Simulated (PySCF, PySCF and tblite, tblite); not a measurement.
# C₆H₁₃BO₂: conformers and averaged spectra, part 2 of 4

PySCF and tblite. Atoms count from 0.

## 3. GFN2-xTB relaxation, conformer 3

What the job is given:

```
{"job": {"xc": "GFN2-xTB", "basis": "xTB", "kind": "relax"}, "charge": 0, "multiplicity": 1}
C      2.739500     0.637000    -0.502600
C      1.598400    -0.337400    -0.818100
C      0.287500     0.173300    -0.300000
O     -0.099000     1.288500    -0.712400
B     -1.325700     1.946500    -0.272200
O     -1.693200     1.505700     1.091500
C     -1.839900     0.106200     1.082800
C     -0.511100    -0.613000     0.737600
C     -0.815600    -2.045800     0.247900
H      2.551600     1.606500    -1.013800
H      3.692900     0.218700    -0.858600
H      2.796500     0.811800     0.595100
H      1.532700    -0.496200    -1.896300
H      1.862900    -1.313300    -0.339000
H     -1.152400     3.134700    -0.280400
H     -2.209100     1.701500    -1.034100
H     -2.156300    -0.214100     2.105400
H     -2.669400    -0.203100     0.399200
H      0.100300    -0.678500     1.661600
H     -1.478900    -2.558500     0.978700
H     -1.328400    -2.010400    -0.738800
H      0.106300    -2.640900     0.164200
```

The program printed:

```text
step      E/eV     max force
  0    -785.56886    1.796
  1    -785.70546    1.065
  2    -785.75938    0.517
  3    -785.78269    0.342
  4    -785.79642    0.225
  5    -785.80427    0.183
  6    -785.81021    0.161
  7    -785.81374    0.121
  8    -785.81640    0.111
  9    -785.81889    0.117
 10    -785.82132    0.106
 11    -785.82305    0.087
 12    -785.82409    0.074
 13    -785.82497    0.063
 14    -785.82612    0.075
 15    -785.82739    0.074
 16    -785.82836    0.054
 17    -785.82895    0.050
 18    -785.82944    0.047
 19    -785.82995    0.047
 20    -785.83041    0.046
 21    -785.83075    0.045
 22    -785.83102    0.039
 23    -785.83102    0.039
 24    -785.83115    0.034
 25    -785.83148    0.028
 26    -785.83158    0.030
 27    -785.83179    0.027
 28    -785.83195    0.031
 29    -785.83217    0.033
 30    -785.83240    0.037
 31    -785.83261    0.030
 32    -785.83281    0.034
 33    -785.83303    0.036
 34    -785.83326    0.042
 35    -785.83351    0.042
 36    -785.83377    0.039
 37    -785.83405    0.041
 38    -785.83435    0.039
 39    -785.83464    0.038
 40    -785.83494    0.046
 41    -785.83528    0.052
 42    -785.83564    0.054
 43    -785.83600    0.050
 44    -785.83638    0.045
 45    -785.83686    0.063
 46    -785.83742    0.066
 47    -785.83793    0.048
 48    -785.83826    0.031
 49    -785.83846    0.027
 50    -785.83865    0.032
 51    -785.83888    0.045
 52    -785.83913    0.051
 53    -785.83939    0.045
 54    -785.83966    0.045
 55    -785.83994    0.043
 56    -785.84020    0.032
 57    -785.84040    0.029
 58    -785.84059    0.037
 59    -785.84087    0.045
 60    -785.84129    0.055
 61    -785.84188    0.060
 62    -785.84260    0.070
 63    -785.84341    0.067
 64    -785.84431    0.071
 65    -785.84532    0.079
 66    -785.84645    0.069
 67    -785.84764    0.083
 68    -785.84858    0.077
 69    -785.84910    0.100
 70    -785.85046    0.060
 71    -785.85127    0.047
 72    -785.85224    0.061
 73    -785.85298    0.077
 74    -785.85419    0.081
 75    -785.85588    0.100
 76    -785.85792    0.110
 77    -785.86009    0.111
 78    -785.86296    0.158
 79    -785.86291    0.260
 80    -785.86759    0.119
 81    -785.86925    0.082
 82    -785.87114    0.073
 83    -785.87209    0.074
 84    -785.87397    0.077
 85    -785.87530    0.084
 86    -785.87638    0.068
 87    -785.87705    0.058
 88    -785.87757    0.052
 89    -785.87808    0.047
 90    -785.87856    0.049
 91    -785.87909    0.070
 92    -785.87966    0.067
 93    -785.88050    0.076
 94    -785.88206    0.070
 95    -785.88311    0.069
 96    -785.88474    0.067
 97    -785.88619    0.066
 98    -785.88724    0.072
 99    -785.88812    0.094
100    -785.88910    0.059
101    -785.89023    0.062
102    -785.89078    0.056
103    -785.89130    0.046
104    -785.89165    0.038
105    -785.89192    0.043
106    -785.89219    0.043
107    -785.89253    0.043
108    -785.89295    0.045
109    -785.89339    0.043
110    -785.89381    0.061
111    -785.89420    0.051
112    -785.89472    0.047
113    -785.89528    0.047
114    -785.89592    0.053
115    -785.89664    0.063
116    -785.89740    0.059
117    -785.89817    0.059
118    -785.89893    0.055
119    -785.89966    0.052
120    -785.90031    0.059
121    -785.90085    0.058
122    -785.90143    0.053
123    -785.90210    0.049
124    -785.90305    0.072
125    -785.90359    0.071
126    -785.90418    0.060
127    -785.90469    0.054
128    -785.90531    0.058
129    -785.90597    0.056
130    -785.90667    0.062
131    -785.90745    0.077
132    -785.90845    0.081
133    -785.90972    0.081
134    -785.91118    0.115
135    -785.91277    0.085
136    -785.91421    0.139
137    -785.91621    0.104
138    -785.91855    0.078
139    -785.92072    0.104
140    -785.92242    0.107
141    -785.92420    0.120
142    -785.92585    0.089
143    -785.92543    0.186
144    -785.92755    0.081
145    -785.92801    0.051
146    -785.92892    0.051
147    -785.92925    0.051
148    -785.92977    0.047
149    -785.93012    0.052
150    -785.93061    0.048
151    -785.93113    0.045
152    -785.93165    0.046
153    -785.93212    0.042
154    -785.93254    0.047
155    -785.93290    0.043
156    -785.93327    0.042
157    -785.93368    0.042
158    -785.93409    0.054
159    -785.93453    0.052
160    -785.93504    0.056
161    -785.93579    0.052
162    -785.93623    0.043
163    -785.93682    0.045
164    -785.93718    0.035
165    -785.93748    0.028
166    -785.93769    0.030
167    -785.93785    0.033
168    -785.93798    0.031
169    -785.93810    0.022
170    -785.93820    0.023
171    -785.93829    0.021
172    -785.93838    0.023
173    -785.93849    0.024
174    -785.93862    0.025
175    -785.93877    0.025
176    -785.93891    0.024
177    -785.93903    0.024
178    -785.93917    0.025
179    -785.93931    0.022
180    -785.93942    0.018
181    -785.93949    0.018
182    -785.93953    0.017
183    -785.93956    0.013
184    -785.93958    0.009
185    -785.93960    0.009
186    -785.93962    0.008
187    -785.93963    0.007
188    -785.93965    0.009
189    -785.93966    0.010
190    -785.93969    0.011
191    -785.93972    0.014
192    -785.93976    0.014
193    -785.93980    0.014
194    -785.93984    0.012
195    -785.93987    0.012
196    -785.93989    0.010
197    -785.93991    0.009
198    -785.93992    0.008
199    -785.93993    0.010
200    -785.93994    0.008
201    -785.93995    0.004
202    -785.93995    0.005
203    -785.93996    0.004
204    -785.93996    0.003
```

Gain 0.371 eV; displacement 0.77 Å root mean square.

GFN2-xTB relaxation, conformer 4:

What the job is given:

```
{"job": {"xc": "GFN2-xTB", "basis": "xTB", "kind": "relax"}, "charge": 0, "multiplicity": 1}
C      2.450800    -0.295700     1.016300
C      1.819600    -0.185200    -0.383600
C      0.433300     0.368700    -0.310300
O      0.247600     1.524200    -0.747200
B     -1.030500     2.225700    -0.742700
O     -1.940700     1.685700     0.297800
C     -2.055500     0.295000     0.116600
C     -0.699500    -0.409700     0.357000
C     -0.772000    -1.867100    -0.143700
H      1.878300    -1.023700     1.643600
H      2.431700     0.697800     1.515000
H      3.489600    -0.642900     0.932900
H      2.461000     0.472500    -0.987200
H      1.824300    -1.188400    -0.861900
H     -0.837200     3.392700    -0.542700
H     -1.540200     2.122700    -1.813300
H     -2.789700    -0.088300     0.863800
H     -2.474900     0.046800    -0.887600
H     -0.513500    -0.424500     1.453500
H     -0.836600    -1.891900    -1.247700
H      0.114100    -2.426100     0.189100
H     -1.670300    -2.368800     0.281500
```

The program printed:

```text
step      E/eV     max force
  0    -785.63221    1.766
  1    -785.75777    1.049
  2    -785.81197    0.489
  3    -785.83266    0.330
  4    -785.84557    0.221
  5    -785.85364    0.178
  6    -785.85934    0.159
  7    -785.86274    0.131
  8    -785.86485    0.109
  9    -785.86663    0.103
 10    -785.86840    0.091
 11    -785.86973    0.078
 12    -785.87055    0.074
 13    -785.87124    0.064
 14    -785.87219    0.079
 15    -785.87337    0.094
 16    -785.87442    0.072
 17    -785.87514    0.064
 18    -785.87569    0.053
 19    -785.87628    0.056
 20    -785.87692    0.066
 21    -785.87750    0.060
 22    -785.87802    0.052
 23    -785.87853    0.046
 24    -785.87910    0.060
 25    -785.87972    0.079
 26    -785.88035    0.073
 27    -785.88105    0.069
 28    -785.88192    0.071
 29    -785.88300    0.074
 30    -785.88420    0.086
 31    -785.88534    0.072
 32    -785.88646    0.062
 33    -785.88767    0.065
 34    -785.88887    0.083
 35    -785.89007    0.085
 36    -785.89130    0.073
 37    -785.89248    0.071
 38    -785.89359    0.068
 39    -785.89464    0.090
 40    -785.89564    0.089
 41    -785.89664    0.062
 42    -785.89759    0.062
 43    -785.89843    0.064
 44    -785.89932    0.076
 45    -785.90047    0.075
 46    -785.90185    0.088
 47    -785.90319    0.088
 48    -785.90427    0.075
 49    -785.90511    0.066
 50    -785.90588    0.070
 51    -785.90659    0.097
 52    -785.90743    0.076
 53    -785.90836    0.076
 54    -785.90937    0.070
 55    -785.91000    0.057
 56    -785.91052    0.050
 57    -785.91084    0.040
 58    -785.91084    0.040
 59    -785.91098    0.036
 60    -785.91154    0.045
 61    -785.91172    0.051
 62    -785.91222    0.048
 63    -785.91258    0.066
 64    -785.91299    0.046
 65    -785.91337    0.047
 66    -785.91376    0.049
 67    -785.91411    0.042
 68    -785.91440    0.038
 69    -785.91465    0.034
 70    -785.91488    0.029
 71    -785.91509    0.026
 72    -785.91528    0.030
 73    -785.91543    0.035
 74    -785.91556    0.026
 75    -785.91567    0.027
 76    -785.91577    0.025
 77    -785.91587    0.030
 78    -785.91598    0.034
 79    -785.91610    0.028
 80    -785.91622    0.023
 81    -785.91632    0.022
 82    -785.91641    0.024
 83    -785.91649    0.023
 84    -785.91658    0.019
 85    -785.91667    0.019
 86    -785.91675    0.024
 87    -785.91683    0.030
 88    -785.91690    0.022
 89    -785.91695    0.014
 90    -785.91699    0.012
 91    -785.91703    0.019
 92    -785.91708    0.022
 93    -785.91714    0.016
 94    -785.91719    0.018
 95    -785.91725    0.017
 96    -785.91730    0.019
 97    -785.91736    0.017
 98    -785.91742    0.017
 99    -785.91748    0.015
100    -785.91754    0.018
101    -785.91759    0.019
102    -785.91765    0.019
103    -785.91773    0.019
104    -785.91781    0.021
105    -785.91789    0.028
106    -785.91795    0.024
107    -785.91800    0.018
108    -785.91805    0.018
109    -785.91813    0.021
110    -785.91820    0.020
111    -785.91826    0.023
112    -785.91831    0.022
113    -785.91838    0.019
114    -785.91847    0.028
115    -785.91856    0.026
116    -785.91864    0.017
117    -785.91870    0.015
118    -785.91875    0.020
119    -785.91880    0.018
120    -785.91883    0.010
121    -785.91885    0.008
122    -785.91886    0.008
123    -785.91887    0.008
124    -785.91888    0.006
125    -785.91889    0.005
126    -785.91890    0.005
127    -785.91891    0.007
128    -785.91892    0.008
129    -785.91893    0.007
130    -785.91894    0.009
131    -785.91896    0.009
132    -785.91898    0.009
133    -785.91901    0.015
134    -785.91904    0.014
135    -785.91907    0.010
136    -785.91909    0.010
137    -785.91910    0.009
138    -785.91912    0.008
139    -785.91913    0.007
140    -785.91914    0.006
141    -785.91915    0.005
142    -785.91915    0.004
```

Gain 0.287 eV; displacement 0.33 Å root mean square.

## 4. GFN2-xTB relaxation, conformer 5

What the job is given:

```
{"job": {"xc": "GFN2-xTB", "basis": "xTB", "kind": "relax"}, "charge": 0, "multiplicity": 1}
C      2.603400    -0.508300     0.221500
C      1.440000    -0.237800     1.179000
C      0.279000     0.367700     0.474000
O      0.361300     1.558100     0.113900
B     -0.693900     2.308300    -0.535000
O     -2.030400     1.759000    -0.174700
C     -2.057700     0.395000    -0.523400
C     -1.015100    -0.420300     0.288900
C     -0.759900    -1.771800    -0.411300
H      2.271500    -1.212000    -0.569600
H      3.444800    -0.956100     0.771900
H      2.930000     0.441200    -0.242000
H      1.150100    -1.191800     1.693300
H      1.791000     0.450700     1.984200
H     -0.630700     3.458000    -0.200000
H     -0.540400     2.266300    -1.713700
H     -3.071300     0.002800    -0.287800
H     -1.920200     0.255900    -1.620200
H     -1.443400    -0.621400     1.300200
H     -1.722100    -2.291700    -0.587900
H     -0.257500    -1.604300    -1.382500
H     -0.138600    -2.428000     0.220300
```

The program printed:

```text
step      E/eV     max force
  0    -785.57401    1.913
  1    -785.72240    1.119
  2    -785.77984    0.555
  3    -785.80196    0.333
  4    -785.81334    0.231
  5    -785.82110    0.179
  6    -785.82609    0.154
  7    -785.82920    0.124
  8    -785.83142    0.107
  9    -785.83355    0.113
 10    -785.83557    0.103
 11    -785.83696    0.083
 12    -785.83778    0.071
 13    -785.83851    0.065
 14    -785.83946    0.077
 15    -785.84046    0.065
 16    -785.84116    0.045
 17    -785.84160    0.043
 18    -785.84200    0.043
 19    -785.84242    0.044
 20    -785.84279    0.041
 21    -785.84304    0.039
 22    -785.84304    0.039
 23    -785.84315    0.033
 24    -785.84350    0.022
 25    -785.84356    0.022
 26    -785.84383    0.032
 27    -785.84398    0.036
 28    -785.84422    0.041
 29    -785.84445    0.040
 30    -785.84471    0.031
 31    -785.84493    0.041
 32    -785.84518    0.061
 33    -785.84551    0.073
 34    -785.84592    0.066
 35    -785.84634    0.048
 36    -785.84674    0.047
 37    -785.84718    0.050
 38    -785.84778    0.076
 39    -785.84853    0.076
 40    -785.84929    0.065
 41    -785.85003    0.069
 42    -785.85088    0.093
 43    -785.85189    0.092
 44    -785.85310    0.112
 45    -785.85441    0.103
 46    -785.85567    0.067
 47    -785.85684    0.106
 48    -785.85805    0.114
 49    -785.85947    0.111
 50    -785.86112    0.132
 51    -785.86274    0.114
 52    -785.86301    0.141
 53    -785.86470    0.071
 54    -785.86533    0.046
 55    -785.86651    0.054
 56    -785.86710    0.064
 57    -785.86820    0.064
 58    -785.86906    0.069
 59    -785.86989    0.066
 60    -785.87073    0.079
 61    -785.87166    0.071
 62    -785.87270    0.089
 63    -785.87381    0.076
 64    -785.87548    0.085
 65    -785.87645    0.081
 66    -785.87795    0.066
 67    -785.87889    0.055
 68    -785.87974    0.057
 69    -785.88046    0.076
 70    -785.88128    0.068
 71    -785.88223    0.064
 72    -785.88324    0.063
 73    -785.88395    0.067
 74    -785.88493    0.061
 75    -785.88571    0.055
 76    -785.88643    0.050
 77    -785.88706    0.052
 78    -785.88774    0.054
 79    -785.88843    0.051
 80    -785.88907    0.047
 81    -785.88960    0.044
 82    -785.89004    0.038
 83    -785.89046    0.039
 84    -785.89085    0.037
 85    -785.89116    0.029
 86    -785.89133    0.022
 87    -785.89150    0.024
 88    -785.89161    0.016
 89    -785.89167    0.012
 90    -785.89169    0.009
 91    -785.89171    0.009
 92    -785.89173    0.010
 93    -785.89175    0.011
 94    -785.89177    0.010
 95    -785.89180    0.010
 96    -785.89182    0.011
 97    -785.89185    0.012
 98    -785.89188    0.012
 99    -785.89192    0.013
100    -785.89196    0.014
101    -785.89200    0.016
102    -785.89204    0.014
103    -785.89208    0.012
104    -785.89212    0.013
105    -785.89216    0.014
106    -785.89219    0.014
107    -785.89223    0.014
108    -785.89226    0.013
109    -785.89230    0.014
110    -785.89236    0.018
111    -785.89242    0.020
112    -785.89251    0.019
113    -785.89267    0.028
114    -785.89294    0.045
115    -785.89331    0.052
116    -785.89370    0.039
117    -785.89392    0.049
118    -785.89415    0.042
119    -785.89439    0.035
120    -785.89458    0.027
121    -785.89466    0.020
122    -785.89471    0.014
123    -785.89474    0.012
124    -785.89477    0.011
125    -785.89480    0.013
126    -785.89483    0.013
127    -785.89486    0.010
128    -785.89488    0.010
129    -785.89490    0.011
130    -785.89492    0.009
131    -785.89494    0.012
132    -785.89497    0.014
133    -785.89501    0.015
134    -785.89506    0.016
135    -785.89512    0.016
136    -785.89518    0.016
137    -785.89523    0.015
138    -785.89528    0.013
139    -785.89532    0.012
140    -785.89534    0.011
141    -785.89536    0.009
142    -785.89537    0.006
143    -785.89538    0.008
144    -785.89539    0.007
145    -785.89539    0.006
146    -785.89540    0.006
147    -785.89541    0.005
148    -785.89541    0.005
149    -785.89542    0.006
150    -785.89543    0.005
151    -785.89543    0.005
152    -785.89544    0.007
153    -785.89544    0.006
154    -785.89545    0.005
155    -785.89545    0.003
```

Gain 0.321 eV; displacement 0.55 Å root mean square.

## 5. Shieldings, conformer 1: PBE0/pcSseg-1

What the job is given:

```
{"job": {"xc": "PBE0", "basis": "pcSseg-1", "kind": "nmr", "pop": true}, "charge": 0, "multiplicity": 1}
C      2.655179     0.326569    -1.123256
C      1.856797    -0.155700     0.080628
C      0.381724     0.107689    -0.048811
O     -0.034617     0.802958    -0.981470
B     -1.492656     1.338282    -1.082381
O     -2.326458     0.714813    -0.074109
C     -1.712617     0.532267     1.149426
C     -0.524405    -0.456102     1.002603
C     -1.057101    -1.819242     0.544137
H      2.330184    -0.187611    -2.023926
H      3.714609     0.135884    -0.973810
H      2.507672     1.392952    -1.271636
H      2.002820    -1.227579     0.239667
H      2.202650     0.348193     0.989101
H     -1.288192     2.512466    -0.920891
H     -1.877014     1.061341    -2.167896
H     -1.330270     1.480980     1.565944
H     -2.450425     0.118154     1.846117
H      0.019190    -0.568797     1.946054
H     -1.681538    -1.679699    -0.335198
H     -0.243188    -2.500959     0.305289
H     -1.662751    -2.257473     1.333570
```

The program printed:

```text
coarse grid: 17840 points
cycle   1  E = -411.0122891828  dE =  1.274e+00  |g| = 8.924e-01  |ddm| = 4.004e+00
cycle   2  E = -410.5073644869  dE =  5.049e-01  |g| = 1.778e+00  |ddm| = 2.575e+00
cycle   3  E = -411.1703749540  dE = -6.630e-01  |g| = 2.239e-01  |ddm| = 2.026e+00
cycle   4  E = -411.1814750127  dE = -1.110e-02  |g| = 8.418e-02  |ddm| = 2.844e-01
cycle   5  E = -411.1828389972  dE = -1.364e-03  |g| = 3.327e-02  |ddm| = 7.817e-02
cycle   6  E = -411.1830172151  dE = -1.782e-04  |g| = 1.130e-02  |ddm| = 3.019e-02
cycle   7  E = -411.1830433720  dE = -2.616e-05  |g| = 1.162e-03  |ddm| = 9.899e-03
cycle   8  E = -411.1830439067  dE = -5.347e-07  |g| = 5.432e-04  |ddm| = 2.500e-03
final grid: 170712 points
cycle   9  E = -411.2559063451  dE = -5.562e-05  |g| = 1.329e-02  |ddm| = 3.664e-02
cycle  10  E = -411.2558560688  dE =  5.028e-05  |g| = 2.110e-02  |ddm| = 2.286e-02
cycle  11  E = -411.2559404676  dE = -8.440e-05  |g| = 3.231e-03  |ddm| = 1.543e-02
cycle  12  E = -411.2559426273  dE = -2.160e-06  |g| = 3.761e-04  |ddm| = 2.555e-03
cycle  13  E = -411.2559426480  dE = -2.074e-08  |g| = 2.006e-04  |ddm| = 4.856e-04
cycle  14  E = -411.2559426551  dE = -7.130e-09  |g| = 4.397e-05  |ddm| = 2.114e-04
cycle  15  E = -411.2559426555  dE = -3.887e-10  |g| = 9.970e-06  |ddm| = 4.198e-05
converged SCF energy = -411.2559426555

GIAO shielding tensors (ppm)
atom      isotropic    diamagn.    paramagn.     s11        s22        s33       span
  0 C      178.081     244.924     -66.843    173.548    175.976    184.720     11.173
  1 C      145.618     253.310    -107.692    123.296    137.836    175.724     52.428
  2 C      -47.546     257.689    -305.235   -156.963    -96.268    110.593    267.556
  3 O     -154.105     401.187    -555.292   -500.598   -327.502    365.784    866.381
  4 B       98.541     188.227     -89.687     89.474     96.010    110.138     20.664
  5 O      283.578     396.095    -112.518    199.287    282.632    368.815    169.528
  6 C      122.319     245.655    -123.336     96.246    116.684    154.027     57.780
  7 C      137.861     252.796    -114.935    117.081    140.775    155.728     38.647
  8 C      167.620     248.673     -81.053    151.700    163.342    187.819     36.119
  9 H       30.583      29.419       1.164     26.421     28.601     36.728     10.307
 10 H       30.718      26.741       3.977     25.912     28.153     38.090     12.178
 11 H       30.081      29.391       0.689     25.435     28.714     36.094     10.659
 12 H       28.807      32.194      -3.388     24.264     29.724     32.432      8.168
 13 H       29.211      31.752      -2.541     24.954     29.674     33.006      8.052
 14 H       27.964      30.425      -2.461     24.563     28.227     31.102      6.539
 15 H       27.828      30.591      -2.763     25.069     27.498     30.918      5.849
 16 H       27.841      30.967      -3.127     23.341     27.319     32.862      9.521
 17 H       27.745      30.105      -2.360     23.494     26.780     32.961      9.467
 18 H       29.227      34.724      -5.497     26.407     27.959     33.314      6.907
 19 H       29.339      30.636      -1.297     24.475     30.040     33.502      9.026
 20 H       30.785      31.284      -0.500     25.934     29.945     36.475     10.541
 21 H       30.376      30.157       0.219     26.471     27.199     37.458     10.987
```

Run time: 43 s. Hardware: 1 thread of Arm Neoverse V2, shared host.

This run: HOMO -6.60 eV, LUMO -1.90 eV; dipole 6.57 D.

(Part 2 of 4 ends here.)
